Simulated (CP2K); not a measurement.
# CH6AlNO (SMILES [CH3][Al]([NH2])[OH]) at GFN2-xTB, part 2 of 2

CP2K 2026.2. The steps go on from the part before.

## (3) The distorted shape, same level

gas.inp reads:

```
&GLOBAL
  PROJECT_NAME gas
  RUN_TYPE ENERGY
  PRINT_LEVEL MEDIUM
&END GLOBAL
&FORCE_EVAL
  METHOD QS
  &DFT
    &QS
      METHOD XTB
      EPS_DEFAULT 1.0E-10
      &XTB
        GFN_TYPE TBLITE
        &TBLITE
          METHOD GFN2
        &END TBLITE
        CHECK_ATOMIC_CHARGES F
      &END XTB
    &END QS
    &POISSON
      PERIODIC NONE
      POISSON_SOLVER ANALYTIC
    &END POISSON
    &SCF
      SCF_GUESS ATOMIC
      EPS_SCF 1.0E-06
      MAX_SCF 150
      ADDED_MOS 4
      &DIAGONALIZATION
        ALGORITHM STANDARD
      &END DIAGONALIZATION
      &MIXING
        METHOD DIRECT_P_MIXING
        ALPHA 0.4
      &END MIXING
      &SMEAR ON
        METHOD FERMI_DIRAC
        ELECTRONIC_TEMPERATURE [K] 300
      &END SMEAR
    &END SCF
    &PRINT
      &MOMENTS
        PERIODIC F
        REFERENCE COM
        MAX_MOMENT 1
      &END MOMENTS
      &MO ON
        ENERGIES T
        OCCUPATION_NUMBERS T
        NDIGITS 6
        &EACH
          QS_SCF 0
        &END EACH
        ADD_LAST NUMERIC
      &END MO
      &HIRSHFELD OFF
      &END HIRSHFELD
    &END PRINT
  &END DFT
  &SUBSYS
    &CELL
      ABC 16.6 16.2 15.2
      PERIODIC NONE
    &END CELL
    &COORD
      C     -0.959111     0.885407     0.724389
      Al     0.657289    -0.185793     0.650389
      N      0.794689    -1.727393     1.511089
      O      1.962989     0.397507    -0.270111
      H     -1.627800     1.276900    -1.085300
      H     -0.767511     1.849607     1.204189
      H     -1.760811     0.391607     1.278989
      H      0.057389    -2.124793     2.070089
      H      1.598489    -2.332993     1.523789
      H      2.802089    -0.047293    -0.365811
    &END COORD
    &TOPOLOGY
      &CENTER_COORDINATES
      &END CENTER_COORDINATES
    &END TOPOLOGY
  &END SUBSYS
&END FORCE_EVAL
```

On the command line:

```
OMP_NUM_THREADS=1 cp2k.psmp gas.inp > gas.out
```

The program printed:

```text
CP2K| version string:                                       CP2K version 2026.2
 CP2K| Input file name                                                   gas.inp

 GLOBAL| Basis set file name                                           BASIS_SET
 GLOBAL| Potential file name                                           POTENTIAL
 GLOBAL| Coordinate file name                                      __STD_INPUT__
 GLOBAL| Method name                                                        CP2K
 GLOBAL| Project name                                                        gas
 GLOBAL| Run type                                                         ENERGY
 GLOBAL| FFT library                                                       FFTW3
 GLOBAL| Diagonalization library                                       ScaLAPACK
 GLOBAL| Global print level                                               MEDIUM
 GLOBAL| Total number of message passing processes                             1
 GLOBAL| Number of threads for this process                                    1
 GLOBAL| CPU model name                                                  UNKNOWN

 CELL| Volume [angstrom^3]:                                          4087.584000
 CELL| Vector a [angstrom]:      16.600     0.000     0.000   |a| =    16.600000
 CELL| Vector b [angstrom]:       0.000    16.200     0.000   |b| =    16.200000
 CELL| Vector c [angstrom]:       0.000     0.000    15.200   |c| =    15.200000
 CELL| Angle (b,c), alpha [degree]:                                    90.000000
 CELL| Angle (a,c), beta  [degree]:                                    90.000000
 CELL| Angle (a,b), gamma [degree]:                                    90.000000
 CELL| Numerically orthorhombic:                                             YES
 CELL| Periodicity                                                          NONE

 GENERATE|  Preliminary Number of Bonds generated:                             0
 GENERATE|  Achieved consistency in connectivity generation.

                  #####   #####        #     #   #     #       #
                 #     # #     #      #    ##### #     #   # #####  ####
                 #     # #           #       #   ###   #       #   #    #
                 #     #  #####     #        #   #  #  #   #   #   ######
                 #   # #       #   #         #   #   # #   #   #   #
                 #    #  #     #  #          #   #  #  # # #   #    #   #
                  #### #  #####  #           #   ###   ##  #   #     ###

                                   GFN2-xTB
                                 Version 0.0

 xTB| Parameter file                                             xTB1_parameters
 xTB| Basis expansion STO-NG                                                   6
 xTB| Basis expansion STO-NG for Hydrogen                                      4
 xTB| Repulsive pair potential accuracy                               0.1000E-09
 xTB| Repulsive enhancement factor                                      0.000000
 xTB| Halogen interaction potential                                            T
 xTB| Halogen interaction potential cutoff radius                         20.000
 xTB| Nonbonded interactions                                                   F
 xTB| vdW potential type:                                              DFTD3(BJ)
 xTB| D3 Dispersion: Parameter                                         dftd3.dat
 xTB| Huckel constants ks kp kd                        1.850     2.250     2.000
 xTB| Huckel constants ksp k2sh                                  2.080     2.850
 xTB| Mataga-Nishimoto exponent                                            2.000
 xTB| Repulsion potential exponent                                         1.500
 xTB| Coordination number scaling kcn(s) kcn(p) kc     0.006    -0.003    -0.005
 xTB| Electronegativity scaling                                           -0.007
 xTB| Halogen potential scaling kxr kx2                          1.300     0.440
 xTB| SCC mixer:                                                       AUTO
 xTB| tblite accuracy:                                                 1.000E+00
 xTB| tblite SCC mixer damping:                                            0.400
 xTB| tblite SCC mixer iterations:                                           250
 xTB| tblite SCC mixer memory:                                               250
 xTB| tblite SCC mixer solver:                                         GVD
 xTB| tblite SCC mixer omega0:                                         1.000E-02
 xTB| tblite SCC mixer min weight:                                     1.000E+00
 xTB| tblite SCC mixer max weight:                                     1.000E+05
 xTB| tblite SCC mixer weight factor:                                  1.000E-02

 ATOMIC KIND INFORMATION

  1. Atomic kind: C                                     Number of atoms:       1

     Orbital Basis Set                                                 C _STO-4G

       Number of orbital shell sets:                                           2
       Number of orbital shells:                                               2
       Number of primitive Cartesian functions:                                8
       Number of Cartesian basis functions:                                    4
       Number of spherical basis functions:                                    4
       Norm type:                                                              3

     AE Potential information for                                         Carbon
       Gaussian exponent of the core charge distribution:               3.373250
       Electronic configuration (s p d ...):                       2   2   0   0

[... 117 lines left out ...]
 POISSON| Solver                                                        ANALYTIC
 POISSON| Periodicity                                                       NONE

 Extrapolation method: initial_guess

 Number of electrons:                                                         24
 Number of occupied orbitals:                                                 12
 Number of molecular orbitals:                                                27

 Number of orbital functions:                                                 27
 Number of independent orbital functions:                                     27

 SCF WAVEFUNCTION OPTIMIZATION

  Step     Update method      Time    Convergence         Total energy    Change
  ------------------------------------------------------------------------------
     1 TBLite/Diag 0.40E+00    0.0     1.59357516       -11.5731317630 -1.16E+01
     2 TBLite/Diag 0.40E+00    0.0     1.55594045       -12.8380002011 -1.26E+00
     3 TBLite/Diag 0.40E+00    0.0     0.62082272       -13.1542295088 -3.16E-01
     4 TBLite/Diag 0.40E+00    0.0     0.29277977       -13.1999444380 -4.57E-02
     5 TBLite/Diag 0.40E+00    0.0     0.08561304       -13.2066075003 -6.66E-03
     6 TBLite/Diag 0.40E+00    0.0     0.01287556       -13.2089792612 -2.37E-03
     7 TBLite/Diag 0.40E+00    0.0     0.00946744       -13.2098757609 -8.96E-04
     8 TBLite/Diag 0.40E+00    0.0     0.01530654       -13.2104423575 -5.67E-04
     9 TBLite/Diag 0.40E+00    0.0     0.00295831       -13.2104499766 -7.62E-06
    10 TBLite/Diag 0.40E+00    0.0     0.00042199       -13.2104500378 -6.12E-08
    11 TBLite/Diag 0.40E+00    0.0     0.00022744       -13.2104500475 -9.68E-09
    12 TBLite/Diag 0.40E+00    0.0     0.00012024       -13.2104500598 -1.23E-08
    13 TBLite/Diag 0.40E+00    0.0     0.00003004       -13.2104500613 -1.45E-09
    14 TBLite/Diag 0.40E+00    0.0     0.00000227       -13.2104500613  1.70E-11
    15 TBLite/Diag 0.40E+00    0.0     0.00000331       -13.2104500613 -2.97E-11
    16 TBLite/Diag 0.40E+00    0.0     0.00000102       -13.2104500613  4.65E-13
    17 TBLite/Diag 0.40E+00    0.0     0.00000063       -13.2104500613 -7.98E-13

  *** SCF run converged in    17 steps ***

  Core Hamiltonian energy:                                    -13.41561797259461
  Repulsive potential energy:                                   0.13061204656753
  Electrostatic energy:                                         0.07878330834897
  Self-consistent dispersion energy:                           -0.00423684990083
  Non-self consistent dispersion energy:                        0.00000940628810
  Correction for halogen bonding:                               0.00000000000000
  Electronic entropic energy:                                  -0.00000000000000
  Fermi energy:                                                -0.31096941420021

  Total energy:                                               -13.21045006129084
  Total energy (extrapolated to T->0):                        -13.21045006129084

 MULLIKEN POPULATION ANALYSIS

  # Atom   Element   Kind        Atomic population                    Net charge
       1     C          1                 4.121956                     -0.121956
       2     Al         2                 2.700055                      0.299945
       3     N          3                 5.405322                     -0.405322
[... 6 lines of this table left out ...]
      10     H          5                 0.697546                      0.302454
 # Total charge                          24.000000                     -0.000000

 TB_DIPOLE| Dipole type                                             non-periodic
 TB_DIPOLE| Ref. Point [Bohr]      15.93616004      15.43091000      14.63395099
 TB_DIPOLE| Moment [a.u.]           0.21187358      -0.62282467       0.58941022
 TB_DIPOLE| Moment [Debye]          0.53852888      -1.58306225       1.49813119
 TB_DIPOLE| Derivative [a.u.]       0.00000000       0.00000000       0.00000000

 MO| EIGENVALUES AND OCCUPATION NUMBERS
 MO|
 MO|  Index      Eigenvalue [a.u.]        Eigenvalue [eV]             Occupation
 MO|      1              -0.653648             -17.786676               2.000000
 MO|      2              -0.583493             -15.877656               2.000000
 MO|      3              -0.561331             -15.274590               2.000000
[... 23 lines of this table left out ...]
 MO|     27               0.955511              26.000766               0.000000
 MO| Sum:                                                              24.000000
 MO| E(Fermi):           -0.310969 a.u.         -8.461908 eV
 MO| Band gap:            0.098547 a.u.          2.681593 eV

 ENERGY| Total FORCE_EVAL ( QS ) energy [hartree]            -13.210450061290835

 MEMORY| Estimated peak process memory [MiB]                                 138

 -------------------------------------------------------------------------------
 ----                             MULTIGRID INFO                            ----
 -------------------------------------------------------------------------------
 total grid count     :          1482              cutoff [a.u.]            1.00

 -------------------------------------------------------------------------------
 -                                                                             -
 -                                T I M I N G                                  -
 -                                                                             -
 -------------------------------------------------------------------------------
 SUBROUTINE                       CALLS  ASD         SELF TIME        TOTAL TIME
                                MAXIMUM       AVERAGE  MAXIMUM  AVERAGE  MAXIMUM
 CP2K                                 1  1.0    0.003    0.003    0.042    0.042
 qs_energies                          1  2.0    0.000    0.000    0.035    0.035
 scf_env_do_scf                       1  3.0    0.000    0.000    0.031    0.031
 scf_env_do_scf_inner_loop           17  4.0    0.004    0.004    0.031    0.031
 qs_scf_new_mos                      17  5.0    0.000    0.000    0.020    0.020
 calculate_dm_sparse                 18  6.0    0.000    0.000    0.011    0.011
 cp_dbcsr_plus_fm_fm_t               18  7.0    0.000    0.000    0.011    0.011
 dbcsr_multiply_generic              18  8.0    0.001    0.001    0.009    0.009
 qs_ks_update_qs_env                 17  5.0    0.000    0.000    0.006    0.006
 rebuild_ks_matrix                   17  6.0    0.000    0.000    0.005    0.005
 build_tblite_ks_matrix              17  7.0    0.005    0.005    0.005    0.005
 copy_dbcsr_to_fm                    35  6.4    0.000    0.000    0.004    0.004
 make_m2s                            36  9.0    0.000    0.000    0.004    0.004
 dbcsr_complete_redistribute         71  8.2    0.002    0.002    0.004    0.004
 qs_init_subsys                       1  2.0    0.001    0.001    0.004    0.004
 -------------------------------------------------------------------------------

 -------------------------------------------------------------------------------
```

It took 0.28 s on 1 thread of Arm Neoverse V1, shared host.

## (4) Outcome

This closing draws on all 2 parts.

At GFN2-xTB:

| quantity | value |
| --- | --- |
| first shape: total energy | -13.31873 Eh |
| first shape: dipole moment (from atomic charges alone) | 1.31 D |
| first shape: HOMO energy | -10.04 eV |
| first shape: LUMO energy | -5.47 eV |
| first shape: HOMO–LUMO gap | 4.57 eV |
| first shape: dispersion energy | -9.91 kJ/mol |
| distorted shape: total energy | -13.21045 Eh |
| distorted shape: dipole moment (from atomic charges alone) | 2.25 D |
| distorted shape: HOMO energy | -10.25 eV |
| distorted shape: LUMO energy | -7.57 eV |
| distorted shape: HOMO–LUMO gap | 2.68 eV |
| distorted shape: dispersion energy | -11.10 kJ/mol |
| energy change with the C1–H5 bond stretched from 1.094 to 1.969 Å | 2.946 eV |

**Reading.** With the C1–H5 bond stretched from 1.094 to 1.969 Å the energy rises by 2.95 eV (284 kJ/mol). The first shape isn't relaxed at this level, so the change isn't measured from a minimum. A restricted reference can't describe the breaking bond well at this length. The dipole (first shape) comes from point charges on the atoms alone, without atomic dipoles, so it is partial. The dipole (distorted shape) comes from point charges on the atoms alone, without atomic dipoles, so it is partial.
